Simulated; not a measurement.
# Rh: which structure is lowest, part 4 of 4

Which of 2 starting structures gives the lowest energy for Rh? Each is relaxed alike.

DFT PBE, scalar-relativistic, plane waves, PAW. The steps go on from the part before.

## Step 8: Relaxing cell and atoms (candidate B)

input.yaml reads:

```yaml
crystal:
  lattice:
    - [4.3179406658, 0.0, 0.0]
    - [-2.1589703329, 3.7394463086, 0.0]
    - [0.0, 0.0, 2.6854947193]
  atoms:
    - { symbol: Rh, position: [0.3333333333, 0.6666666667, 0.5] }
    - { symbol: Rh, position: [0.0, 0.0, 0.0] }
    - { symbol: Rh, position: [0.6666666667, 0.3333333333, 0.5] }
basis:
  ecutwfc: 420
kpoints:
  mp_grid: { grid: [12, 12, 18] }
hamiltonian:
  xc: pbe
scf:
  occupations: { method: gaussian, width: 0.1 }
output:
  forces: true
  stress: true
  eigenvalues: true
relax:
  adjacent_minimum: "off"
  f_tol: 0.01
  max_steps: 80
  cell: { stress_tol: 0.05 }
```

Output:

```text
Warning: RAYON_NUM_THREADS=1 ignored (pool sized by the plan → 1); use --threads N
Engine: dft, x86_64-unknown-linux-gnu
Pseudopotentials: kind: paw
Pseudopotential: Rh, paw, valence charge 17, recommended cutoff 420 eV (normal), Rh.paw
Functional definition: PBE
  parameter kappa = 0.804
  parameter beta = 0.06672455060314922
  exchange = pbe_x(kappa = kappa, mu = beta*pi^2/3)
  correlation = pbe_c(beta = beta)
Crystal: 3 atoms, lattice volume = 43.362 Å³
Basis set: ecut = 420 eV, 903 PW (Γ), exchange–correlation on 60×60×36 points (8 copies of the dense FFT grid, shifted against one another)
Bands: 31, of which v1, the nominal top of the filled ones, is band 26 counted from 1 (25 counted from 0)
Symmetry: 24 space group operations
Space group: P6/mmm (ITA 191), of the structure as read, at distance tolerance 3.5e-5 Å
k-points: 190 of 2592
Non-local potential: Rh, projectors of the file, l = 0: 3, l = 1: 2, l = 2: 2, l = 3: 1
PAW form: soft (Blöchl's): semilocal exchange-correlation on the pseudo side does not see the compensation charge
PAW one-centre angular grid: Rh, 590 points (default); XC on 64 Gauss nodes
Initial density: superposition of atomic densities (neutral atoms: chi_scale 0, normalization atom), corrected by the library's trained network
Initial wavefunctions: pseudopotential atomic-orbital guess
Functional: x = pbe(κ = 0.804, μ = 0.2195149727645171), c = pbe(β = 0.06672455060314922)
SCF iter   1: F=—  HF=-19207.993141 eV  |F-HF|=—  |Δ(HF+E_count)|=         —  Δρ=9.17e-3  dr2=2.85e-2  ethr=1.77e-3  ⟨swp⟩=5.1  Hψ=20158  notcnv=0
preconditioner: auto → none  [metal: Δε(μ)=0.001 eV  Ē_g=6.509 eV  σ=0.100 eV  W_gap=0.01  n_scr=8 (ndim 8)  ℏωp=29.3 eV  f_vac=0.000  D(μ)=6.37/eV (n_scr^D=112)  sad-step TF]
SCF iter   2: F=—  HF=-19207.996341 eV  |F-HF|=—  |Δ(HF+E_count)|=   3.20e-3  Δρ=5.90e-3  dr2=2.17e-2  ethr=5.59e-5  ⟨swp⟩=1.3  Hψ=8058  notcnv=0
SCF iter   3: F=—  HF=-19207.996071 eV  |F-HF|=—  |Δ(HF+E_count)|=   2.69e-4  Δρ=1.06e-3  dr2=7.19e-4  ethr=4.26e-5  ⟨swp⟩=1.0  Hψ=5822  notcnv=0
SCF iter   4: F=—  HF=-19207.995982 eV  |F-HF|=—  |Δ(HF+E_count)|=   8.93e-5  Δρ=6.33e-4  dr2=1.13e-4  ethr=1.41e-6  ⟨swp⟩=2.1  Hψ=8757  notcnv=0
SCF iter   5: F=—  HF=-19207.995969 eV  |F-HF|=—  |Δ(HF+E_count)|=   1.32e-5  Δρ=5.84e-5  dr2=5.31e-7  ethr=2.22e-7  ⟨swp⟩=1.9  Hψ=8889  notcnv=0
SCF iter   6: F=—  HF=-19207.995890 eV  |F-HF|=—  |Δ(HF+E_count)|=   7.86e-5  Δρ=1.54e-5  dr2=6.92e-8  ethr=1.96e-10  ⟨swp⟩=5.8  Hψ=24845  notcnv=0
SCF iter   7: F=-19207.995890 eV  HF=-19207.995890 eV  |F-HF|=2.18e-10  |Δ(HF+E_count)|=   5.06e-9  Δρ=2.89e-6  dr2=1.45e-9  ethr=1.36e-10  ⟨swp⟩=2.2  Hψ=19373  notcnv=0
SCF 1 converged in 7 iterations: F = -19207.995890 eV  dr2 = 1.45e-9
relax step   1: F+E_penalty+E_count = -19207.99589037 eV  Δ(F+E_penalty+E_count) = +0.000e0 eV  max|allowed force component| = 4.626e-18 eV/Å  Δτ_max = 0.0000 Å  P = -0.047 GPa  Ω = 43.362 Å³  (7 SCF iters, dr2 threshold 1.00e-7 eV, accepted)
Crystal: 3 atoms, lattice volume = 43.218 Å³
Initial density: handed on by an earlier stage of this run
Initial wavefunctions: those handed on with the density
iter 1 solved again at ethr=3.45e-6 eV; its pass at ethr=3.10e-3 eV (dr2=1.76e-3 eV) is discarded
SCF iter   1: F=—  HF=-19208.002196 eV  |F-HF|=—  |Δ(HF+E_count)|=         —  Δρ=2.72e-3  dr2=1.64e-3  ethr=3.45e-6  ⟨swp⟩=2.0  Hψ=30988  notcnv=0
preconditioner: auto → none  [metal: Δε(μ)=0.004 eV  Ē_g=6.523 eV  σ=0.100 eV  W_gap=0.02  n_scr=8 (ndim 8)  ℏωp=29.4 eV  f_vac=0.000  D(μ)=6.30/eV (n_scr^D=112)]
SCF iter   2: F=—  HF=-19208.002005 eV  |F-HF|=—  |Δ(HF+E_count)|=   1.91e-4  Δρ=7.65e-4  dr2=1.18e-4  ethr=3.22e-6  ⟨swp⟩=1.0  Hψ=5890  notcnv=0
SCF iter   3: F=—  HF=-19208.001969 eV  |F-HF|=—  |Δ(HF+E_count)|=   3.58e-5  Δρ=2.31e-4  dr2=1.28e-5  ethr=2.31e-7  ⟨swp⟩=1.0  Hψ=5890  notcnv=0
iter 4 did not close the SCF: its close was put off for the readings that it lacked (scf_convergence_deferred on its scf_iter line)
SCF iter   4: F=-19208.001971 eV  HF=-19208.001971 eV  |F-HF|=4.89e-8  |Δ(HF+E_count)|=   1.85e-6  Δρ=3.26e-5  dr2=1.13e-7  ethr=2.50e-8  ⟨swp⟩=1.1  Hψ=5909  notcnv=0
iter 5 did not close the SCF: its close was put off for the readings that it lacked (scf_convergence_deferred on its scf_iter line)
SCF iter   5: F=-19208.001971 eV  HF=-19208.001971 eV  |F-HF|=2.73e-9  |Δ(HF+E_count)|=   8.48e-8  Δρ=1.02e-5  dr2=1.01e-8  ethr=2.23e-10  ⟨swp⟩=2.1  Hψ=8594  notcnv=0
SCF iter   6: F=-19208.001971 eV  HF=-19208.001971 eV  |F-HF|=1.31e-10  |Δ(HF+E_count)|=   5.38e-9  Δρ=8.41e-7  dr2=2.08e-10  ethr=1.97e-11  ⟨swp⟩=1.7  Hψ=16731  notcnv=0
SCF 2 converged in 6 iterations: F = -19208.001971 eV  dr2 = 2.08e-10
relax step   2: F+E_penalty+E_count = -19208.00197098 eV  Δ(F+E_penalty+E_count) = -6.081e-3 eV  max|allowed force component| = 4.607e-17 eV/Å  Δτ_max = 0.0000 Å  P = +0.454 GPa  Ω = 43.218 Å³  energy of the carried Pulay correction = +5.490e-5 eV  (6 SCF iters, dr2 threshold 3.00e-7 eV, accepted)
Crystal: 3 atoms, lattice volume = 43.349 Å³
iter 1 solved again at ethr=3.78e-7 eV; its pass at ethr=3.10e-3 eV (dr2=1.93e-4 eV) is discarded
SCF iter   1: F=—  HF=-19208.002621 eV  |F-HF|=—  |Δ(HF+E_count)|=         —  Δρ=6.69e-4  dr2=1.11e-4  ethr=3.78e-7  ⟨swp⟩=2.5  Hψ=26738  notcnv=0
preconditioner: auto → none  [metal: Δε(μ)=0.003 eV  Ē_g=6.502 eV  σ=0.100 eV  W_gap=0.01  n_scr=8 (ndim 8)  ℏωp=29.3 eV  f_vac=0.000  D(μ)=6.39/eV (n_scr^D=112)]
SCF iter   2: F=—  HF=-19208.002553 eV  |F-HF|=—  |Δ(HF+E_count)|=   6.77e-5  Δρ=1.97e-4  dr2=6.90e-6  ethr=2.18e-7  ⟨swp⟩=2.6  Hψ=9826  notcnv=0
SCF iter   3: F=—  HF=-19208.002553 eV  |F-HF|=—  |Δ(HF+E_count)|=   6.02e-8  Δρ=6.47e-5  dr2=9.16e-7  ethr=1.35e-8  ⟨swp⟩=1.5  Hψ=7057  notcnv=0
iter 4 did not close the SCF: its close was put off for the readings that it lacked (scf_convergence_deferred on its scf_iter line)
SCF iter   4: F=-19208.002553 eV  HF=-19208.002553 eV  |F-HF|=2.72e-9  |Δ(HF+E_count)|=   1.19e-7  Δρ=8.89e-6  dr2=8.44e-9  ethr=1.80e-9  ⟨swp⟩=1.1  Hψ=6185  notcnv=0
iter 5 did not close the SCF: its close was put off for the readings that it lacked (scf_convergence_deferred on its scf_iter line)
SCF iter   5: F=-19208.002553 eV  HF=-19208.002553 eV  |F-HF|=1.02e-10  |Δ(HF+E_count)|=   5.73e-9  Δρ=2.43e-6  dr2=8.09e-10  ethr=1.65e-11  ⟨swp⟩=2.5  Hψ=10033  notcnv=0
SCF iter   6: F=-19208.002553 eV  HF=-19208.002553 eV  |F-HF|=1.46e-11  |Δ(HF+E_count)|=  2.84e-10  Δρ=2.55e-7  dr2=1.97e-11  ethr=1.59e-12  ⟨swp⟩=1.0  Hψ=14605  notcnv=0
SCF 3 converged in 6 iterations: F = -19208.002553 eV  dr2 = 1.97e-11
relax step   3: F+E_penalty+E_count = -19208.00255348 eV  Δ(F+E_penalty+E_count) = -5.825e-4 eV  max|allowed force component| = 2.805e-30 eV/Å  Δτ_max = 0.0000 Å  P = -0.227 GPa  Ω = 43.349 Å³  energy of the carried Pulay correction = -2.607e-5 eV  (6 SCF iters, dr2 threshold 3.00e-7 eV, accepted)
Crystal: 3 atoms, lattice volume = 43.300 Å³
iter 1 solved again at ethr=9.10e-9 eV; its pass at ethr=3.10e-3 eV (dr2=4.64e-6 eV) is discarded
SCF iter   1: F=—  HF=-19208.002665 eV  |F-HF|=—  |Δ(HF+E_count)|=         —  Δρ=1.08e-4  dr2=4.97e-6  ethr=9.10e-9  ⟨swp⟩=2.0  Hψ=25594  notcnv=0
preconditioner: auto → none  [metal: Δε(μ)=0.003 eV  Ē_g=6.510 eV  σ=0.100 eV  W_gap=0.02  n_scr=8 (ndim 8)  ℏωp=29.3 eV  f_vac=0.000  D(μ)=6.37/eV (n_scr^D=112)]
SCF iter   2: F=—  HF=-19208.002615 eV  |F-HF|=—  |Δ(HF+E_count)|=   4.95e-5  Δρ=3.58e-5  dr2=2.93e-7  ethr=9.10e-9  ⟨swp⟩=2.0  Hψ=8232  notcnv=0
iter 3 did not close the SCF: its close was put off for the readings that it lacked (scf_convergence_deferred on its scf_iter line)
SCF iter   3: F=-19208.002615 eV  HF=-19208.002615 eV  |F-HF|=9.87e-9  |Δ(HF+E_count)|=   1.06e-8  Δρ=1.31e-5  dr2=4.20e-8  ethr=5.75e-10  ⟨swp⟩=1.0  Hψ=5890  notcnv=0
iter 4 did not close the SCF: its close was put off for the readings that it lacked (scf_convergence_deferred on its scf_iter line)
SCF iter   4: F=-19208.002615 eV  HF=-19208.002615 eV  |F-HF|=2.84e-10  |Δ(HF+E_count)|=   3.95e-9  Δρ=1.06e-6  dr2=4.26e-10  ethr=8.24e-11  ⟨swp⟩=1.6  Hψ=7330  notcnv=0
iter 5 did not close the SCF: its close was put off for the readings that it lacked (scf_convergence_deferred on its scf_iter line)
SCF iter   5: F=-19208.002615 eV  HF=-19208.002615 eV  |F-HF|=2.18e-11  |Δ(HF+E_count)|=  8.37e-11  Δρ=4.32e-7  dr2=3.51e-11  ethr=1.00e-12  ⟨swp⟩=1.9  Hψ=8679  notcnv=0
SCF iter   6: F=-19208.002615 eV  HF=-19208.002615 eV  |F-HF|=0.00e0  |Δ(HF+E_count)|=    0.00e0  Δρ=1.18e-7  dr2=3.41e-12  ethr=1.00e-12  ⟨swp⟩=1.0  Hψ=12540  notcnv=0
SCF 4 converged in 6 iterations: F = -19208.002615 eV  dr2 = 3.41e-12
relax step   4: F+E_penalty+E_count = -19208.00261538 eV  Δ(F+E_penalty+E_count) = -6.190e-5 eV  max|allowed force component| = 2.988e-17 eV/Å  Δτ_max = 0.0000 Å  P = +0.039 GPa  Ω = 43.300 Å³  energy of the carried Pulay correction = +7.556e-6 eV  (6 SCF iters, dr2 threshold 1.45e-7 eV, accepted)
Crystal: 3 atoms, lattice volume = 43.307 Å³
iter 1 solved again at ethr=6.00e-10 eV; its pass at ethr=3.10e-3 eV (dr2=3.06e-7 eV) is discarded
SCF iter   1: F=—  HF=-19208.002660 eV  |F-HF|=—  |Δ(HF+E_count)|=         —  Δρ=2.47e-5  dr2=2.23e-7  ethr=6.00e-10  ⟨swp⟩=2.1  Hψ=25625  notcnv=0
preconditioner: auto → none  [metal: Δε(μ)=0.004 eV  Ē_g=6.509 eV  σ=0.100 eV  W_gap=0.02  n_scr=8 (ndim 8)  ℏωp=29.3 eV  f_vac=0.000  D(μ)=6.38/eV (n_scr^D=112)]
SCF iter   2: F=—  HF=-19208.002612 eV  |F-HF|=—  |Δ(HF+E_count)|=   4.85e-5  Δρ=7.84e-6  dr2=1.82e-8  ethr=4.37e-10  ⟨swp⟩=2.7  Hψ=9716  notcnv=0
iter 3 did not close the SCF: its close was put off for the readings that it lacked (scf_convergence_deferred on its scf_iter line)
SCF iter   3: F=-19208.002612 eV  HF=-19208.002612 eV  |F-HF|=1.29e-9  |Δ(HF+E_count)|=  3.71e-10  Δρ=2.50e-6  dr2=2.28e-9  ethr=3.56e-11  ⟨swp⟩=1.3  Hψ=6639  notcnv=0
iter 4 did not close the SCF: its close was put off for the readings that it lacked (scf_convergence_deferred on its scf_iter line)
SCF iter   4: F=-19208.002612 eV  HF=-19208.002612 eV  |F-HF|=7.28e-12  |Δ(HF+E_count)|=  5.09e-11  Δρ=3.20e-7  dr2=1.89e-11  ethr=4.48e-12  ⟨swp⟩=1.2  Hψ=6273  notcnv=0
iter 5 did not close the SCF: its close was put off for the readings that it lacked (scf_convergence_deferred on its scf_iter line)
SCF iter   5: F=-19208.002612 eV  HF=-19208.002612 eV  |F-HF|=0.00e0  |Δ(HF+E_count)|=    0.00e0  Δρ=1.23e-7  dr2=1.46e-12  ethr=1.00e-12  ⟨swp⟩=1.0  Hψ=5890  notcnv=0
iter 6 did not close the SCF: its close was put off for the readings that it lacked (scf_convergence_deferred on its scf_iter line)
SCF iter   6: F=-19208.002612 eV  HF=-19208.002612 eV  |F-HF|=3.64e-12  |Δ(HF+E_count)|=  3.64e-12  Δρ=9.58e-9  dr2=3.39e-14  ethr=1.00e-12  ⟨swp⟩=1.0  Hψ=5890  notcnv=0
SCF iter   7: F=-19208.002612 eV  HF=-19208.002612 eV  |F-HF|=3.64e-12  |Δ(HF+E_count)|=    0.00e0  Δρ=2.51e-9  dr2=8.69e-16  ethr=1.00e-12  ⟨swp⟩=1.0  Hψ=12540  notcnv=0
SCF 5 converged in 7 iterations: F = -19208.002612 eV  dr2 = 8.69e-16
relax step   5: F+E_penalty+E_count = -19208.00261167 eV  Δ(F+E_penalty+E_count) = +3.712e-6 eV  max|allowed force component| = 3.084e-18 eV/Å  Δτ_max = 0.0000 Å  P = -0.000 GPa  Ω = 43.307 Å³  energy of the carried Pulay correction = +2.521e-6 eV  (7 SCF iters, dr2 threshold 7.27e-9 eV, accepted)
Initial wavefunctions: pseudopotential atomic-orbital guess (no wavefunctions were taken with the density)
iter 1 solved again at ethr=4.82e-8 eV; its pass at ethr=3.10e-3 eV (dr2=2.46e-5 eV) is discarded
SCF iter   1: F=—  HF=-19208.002617 eV  |F-HF|=—  |Δ(HF+E_count)|=         —  Δρ=1.44e-4  dr2=2.41e-7  ethr=4.82e-8  ⟨swp⟩=3.0  Hψ=35227  notcnv=0
SCF iter   2: F=—  HF=-19208.002585 eV  |F-HF|=—  |Δ(HF+E_count)|=   3.22e-5  Δρ=7.11e-5  dr2=5.23e-8  ethr=4.73e-10  ⟨swp⟩=2.7  Hψ=10905  notcnv=0
SCF iter   3: F=—  HF=-19208.002590 eV  |F-HF|=—  |Δ(HF+E_count)|=   4.95e-6  Δρ=9.45e-6  dr2=2.33e-9  ethr=1.02e-10  ⟨swp⟩=1.0  Hψ=5890  notcnv=0
SCF iter   4: F=—  HF=-19208.002590 eV  |F-HF|=—  |Δ(HF+E_count)|=   8.24e-8  Δρ=7.03e-7  dr2=4.02e-11  ethr=4.57e-12  ⟨swp⟩=2.5  Hψ=10261  notcnv=0
iter 5 did not close the SCF: its close was put off for the readings that it lacked (scf_convergence_deferred on its scf_iter line)
SCF iter   5: F=-19208.002590 eV  HF=-19208.002590 eV  |F-HF|=0.00e0  |Δ(HF+E_count)|=  2.84e-10  Δρ=1.77e-7  dr2=7.38e-12  ethr=1.00e-12  ⟨swp⟩=1.0  Hψ=5890  notcnv=0
iter 6 did not close the SCF: its close was put off for the readings that it lacked (scf_convergence_deferred on its scf_iter line)
SCF iter   6: F=-19208.002590 eV  HF=-19208.002590 eV  |F-HF|=0.00e0  |Δ(HF+E_count)|=  3.64e-12  Δρ=6.32e-8  dr2=1.20e-12  ethr=1.00e-12  ⟨swp⟩=1.0  Hψ=5890  notcnv=0
iter 7 did not close the SCF: its close was put off for the readings that it lacked (scf_convergence_deferred on its scf_iter line)
SCF iter   7: F=-19208.002590 eV  HF=-19208.002590 eV  |F-HF|=0.00e0  |Δ(HF+E_count)|=  3.64e-12  Δρ=1.43e-8  dr2=5.78e-14  ethr=1.00e-12  ⟨swp⟩=1.0  Hψ=5890  notcnv=0
iter 8 did not close the SCF: its close was put off for the readings that it lacked (scf_convergence_deferred on its scf_iter line)
SCF iter   8: F=-19208.002590 eV  HF=-19208.002590 eV  |F-HF|=3.64e-12  |Δ(HF+E_count)|=    0.00e0  Δρ=3.19e-9  dr2=1.43e-15  ethr=1.00e-12  ⟨swp⟩=1.0  Hψ=5890  notcnv=0
SCF iter   9: F=-19208.002590 eV  HF=-19208.002590 eV  |F-HF|=0.00e0  |Δ(HF+E_count)|=  3.64e-12  Δρ=5.49e-10  dr2=6.43e-17  ethr=1.00e-12  ⟨swp⟩=2.0  Hψ=14647  notcnv=0
SCF 6 converged in 9 iterations: F = -19208.002590 eV  dr2 = 6.43e-17
relax step   6: F+E_penalty+E_count = -19208.00259026 eV  Δ(F+E_penalty+E_count) = +2.141e-5 eV  max|allowed force component| = 3.469e-18 eV/Å  Δτ_max = 0.0000 Å  P = -0.001 GPa  Ω = 43.307 Å³  stress off target by 1.68e-3 GPa  SCF on the basis re-selected at this cell (its energy is not comparable with the rows above)  (9 SCF iters)
basis re-selected at this cell: Δ(F+E_penalty+E_count) = +2.141e-5 eV, ΔP = -0.001 GPa vs the last step (what re-selecting the basis moved, of the pressure what is left beyond the Pulay correction that the steps carried, after the strain that the cell walked since its last selection, with what the two solves' SCF thresholds leave and, on support functions, any second-order correction that the steps lacked; it is no measure of the basis error at this ecutwfc). This SCF's stress stands 1.68e-3 GPa from its target on what of the cell is left free (relax.cell.stress_tol is 5.00e-2 GPa) and its largest allowed force component is 3.47e-18 eV/Å (relax.f_tol is 1.00e-2 eV/Å): within both
SCF converged after 9 iterations
Free energy (F): -19208.002590 eV
Harris-Foulkes:  -19208.002590 eV  (|F-HF|=0.00e0)
Internal energy: -19207.970714 eV  (E = F + TS)
E sigma→0 (E₀):  -19207.986652 eV
Entropy (-TS):   -0.031876 eV (-10.625 meV/atom)
Fermi energy:    21.063185 eV
--- Per-component energies (eV) ---
  E_band       = -314.254124
  E_kinetic    = 1718.258970
  E_local      = -4897.988963  (includes V_loc(G=0)·N_el)
  E_nonlocal   = 1065.596404
  E_hartree    = 1724.079460
  E_xc         = -664.472807
  E_vxc        = -834.025095  (∫ρ·V_xc dr)
  E_paw        = -10761.374556  (= ΣΔE_a)
  E_vpaw       = -814.257018  (= ΣTr[D̂ρ^β])
  E_aug_tail   = 0.002659  (compensation charges beyond the density's cutoff)
  E_ewald      = -7392.071882
  E_smearing   = -0.031876  (= −TS)
  E_closure    = 0.000000  (closes the sum)
  Σ components = -19208.002590   (vs F -19208.002590, Δ=0.00e0)
--- Forces (eV/Å), atoms counted from 1 ---
  atom   1  Rh     0.00000000    -0.00000000     0.00000000
  atom   2  Rh     0.00000000    -0.00000000     0.00000000
  atom   3  Rh    -0.00000000     0.00000000     0.00000000
  max |Σ_I F_I| component: 6.31e-30 eV/Å
--- Stress (GPa, compression-positive) ---
       -0.001684       0.000000       0.000000
       -0.000000      -0.001684       0.000000
        0.000000       0.000000       0.001662
  P = ⅓ Tr σ = -0.0006 GPa (-0.006 kbar)
--- Band table (eV; the first three rows and the last of 190) ---
  k-point 0: bands = ["-57.6983", "-57.5542", "-57.4857", "-25.8514", "-25.8514", "-25.4896", "-25.4896", "-25.2901", "-25.1714", "-25.1714", "-25.1427", "-25.0835", "13.4303", "15.4927", "17.5974", "17.6144", "17.6144", "17.6390", "17.6390", "17.9403", "18.7011", "18.7011", "19.5032", "19.5032", "19.5693", "19.5693", "21.7934", "21.7934", "29.3162", "29.3162", "29.3324"]
  k-point 1: bands = ["-57.6967", "-57.5529", "-57.4846", "-25.8498", "-25.8498", "-25.4860", "-25.4860", "-25.3024", "-25.1726", "-25.1726", "-25.1573", "-25.0961", "13.5124", "15.5738", "17.5467", "17.5467", "17.5770", "17.5770", "17.7095", "18.0203", "18.6223", "18.6223", "19.5710", "19.5710", "19.6214", "19.6214", "21.7514", "21.7514", "29.4047", "29.4047", "29.4149"]
  k-point 2: bands = ["-57.6923", "-57.5493", "-57.4815", "-25.8455", "-25.8455", "-25.4753", "-25.4753", "-25.3380", "-25.1994", "-25.1761", "-25.1761", "-25.1325", "13.7512", "15.8085", "17.3397", "17.3397", "17.4058", "17.4058", "18.0401", "18.2613", "18.5086", "18.5086", "19.5638", "19.5638", "19.8640", "19.8640", "21.6444", "21.6444", "29.6078", "29.6078", "29.6937"]
  k-point 189: bands = ["-57.5799", "-57.5799", "-57.4497", "-25.9436", "-25.6005", "-25.6005", "-25.5894", "-25.5518", "-25.5518", "-25.2451", "-25.2451", "-25.2362", "15.2535", "16.5380", "16.6027", "16.6027", "17.1419", "17.1419", "18.0124", "18.0124", "19.0154", "19.0154", "19.7061", "21.4677", "21.7469", "22.1605", "22.1605", "23.6238", "26.3409", "26.3409", "29.0963"]
--- Relaxed structure (5 steps of the walk, 5 accepted, 1 SCFs on fresh bases) ---
  F+E_penalty+E_count = -19208.00259026 eV   max|allowed force component| = 3.469e-18 eV/Å   (the final SCF, on the basis selected at the relaxed cell)
  cell:  # Å, volume = 43.3073 Å³
    - [4.337832501625641, 7.890293220889184e-35, 0.0]
    - [-2.1689162508128206, 3.7566731437696075, 0.0]
    - [0.0, 0.0, 2.6575696620928704]
  atoms:
    - { symbol: Rh, position: [0.33333333333333337, 0.6666666666666667, 0.5] }
    - { symbol: Rh, position: [1.2214044777284167e-35, 2.145961578092541e-36, 0.0] }
    - { symbol: Rh, position: [0.6666666666666667, 0.33333333333333337, 0.5] }
```

It took 41 s on 1 thread of an x86-64 CPU, shared host; peak memory 0.52 GiB.

Relaxation path:

| step | energy from step 1 (eV/cell) | largest force component (eV/Å) | pressure (GPa) | volume (Å³) |
| --- | --- | --- | --- | --- |
| 1 | 0.0000 | 0.0000 | -0.05 | 43.36 |
| 2 | -0.0061 | 0.0000 | 0.45 | 43.22 |
| 3 | -0.0067 | 0.0000 | -0.23 | 43.35 |
| 4 | -0.0067 | 0.0000 | 0.04 | 43.30 |
| 5 | -0.0067 | 0.0000 | 0.00 | 43.31 |
| 6 | -0.0067 | 0.0000 | 0.00 | 43.31 |

Step 1 is the start. Step 6 repeats the geometry before it on a plane-wave basis chosen anew for that cell, so its energy need not be comparable with the rows above.

|  | before | after | change |
| --- | --- | --- | --- |
| a (Å) | 4.318 | 4.338 | +0.5 % |
| b (Å) | 4.318 | 4.338 | +0.5 % |
| c (Å) | 2.685 | 2.658 | -1.0 % |
| volume (Å³/atom) | 14.45 | 14.44 | -0.1 % |
| shortest distance (Å) | 2.493 | 2.504 | +0.5 % |
| space group (0.01 Å) | P6/mmm | P6/mmm | same |

Forces and stress were held to the start's 24 operations: a distortion of lower symmetry was not tested.

## Step 9: Results

The summary covers parts 1 to 4.

| candidate | start | space group at the end | atoms | volume (Å³/atom) | energy above the lowest (meV/atom) | gap on the mesh (eV) |
| --- | --- | --- | --- | --- | --- | --- |
| A | Ga type (Cmcm, No. 63) | Cmcm | 2 | 14.79 | 0.0 | 0.00 |
| B | Hg type (P6/mmm, No. 191) | P6/mmm | 3 | 14.44 | 15.4 | 0.00 |

What this shows: The lowest is A, in Cmcm; B follows 15 meV/atom higher. The ranking holds among these candidates alone.
